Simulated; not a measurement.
# TiClO: the cost of one run

Computed with an electronic-structure code (DFT PBE+U (U_eff = 3 eV on Ti 3d), scalar-relativistic, plane waves, PAW, unless a step's input says otherwise).

The runs add the D3(BJ) dispersion term to the functional named.

### Step 1. The system as given

The structure is orthorhombic, space group Pmmn (No. 59). The conventional cell has a = 3.481 Å, b = 3.799 Å, c = 7.904 Å, α = 90.00°, β = 90.00°, γ = 90.00°. Ti (site symmetry mm2) has 4 O at 1.97 to 2.22 Å and 2 Cl at 2.43 Å as nearest neighbours. Around Cl (site symmetry mm2) lie 2 Ti at 2.43 Å. O (site symmetry mm2) is surrounded by 4 Ti at 1.97 to 2.22 Å.

Structure file:

```
Ti Cl O
1.0
     3.48083    0.00000    0.00000
     0.00000    3.79876    0.00000
     0.00000    0.00000    7.90441
Ti Cl O
2 2 2
Direct
  0.00000 0.50000 0.12086
  0.50000 0.00000 0.87914
  0.50000 0.50000 0.33578
  0.00000 0.00000 0.66422
  0.50000 0.50000 0.94680
  0.00000 0.00000 0.05320
```

This cell comes from an earlier session at PBE+U (U_eff = 3 eV on Ti 3d): 17.420 Å³/atom at 0.01 GPa, on a 6×6×4 mesh.

### Step 2. Coarse mesh, to find the state of the open shells

input.yaml reads:

```yaml
crystal:
  lattice:
    - [3.4808307472, 0.0, 0.0]
    - [0.0, 3.7987601565, 0.0]
    - [0.0, 0.0, 7.9044071228]
  atoms:
    - { symbol: Ti, position: [0.0, 0.5, 0.1208613233], spin: 1.0 }
    - { symbol: Ti, position: [0.5, 0.0, 0.8791386767], spin: -1.0 }
    - { symbol: Cl, position: [0.5, 0.5, 0.3357789078] }
    - { symbol: Cl, position: [0.0, 0.0, 0.6642210922] }
    - { symbol: O, position: [0.5, 0.5, 0.9468019611] }
    - { symbol: O, position: [0.0, 0.0, 0.0531980389] }
basis:
  ecutwfc: 420
  ecutrho_ratio: 4
kpoints:
  mp_grid: { grid: [4, 4, 2] }
hamiltonian:
  xc: pbe
  hubbard: { sites: [{ species: Ti, l: d, u_eff: 3.0 }] }
  dispersion: d3bj
scf:
  occupations: { method: gaussian, width: 0.05 }
output:
  forces: true
  stress: true
  eigenvalues: true
  populations: true
  hubbard: { sites: [{ species: Ti, l: d }] }
magnetization:
  spin_polarized: true
```

Run with:

```console
dft run input.yaml --threads 8 --pin off --max-ram 22528MiB --backend cpu --events-out ev --progress --plain --runs-dir out
```

Q: Estimate wall time and peak memory on 8 threads of Intel Xeon at 2.70GHz, shared host.

About 15 s, with a peak of 0.73 GiB.
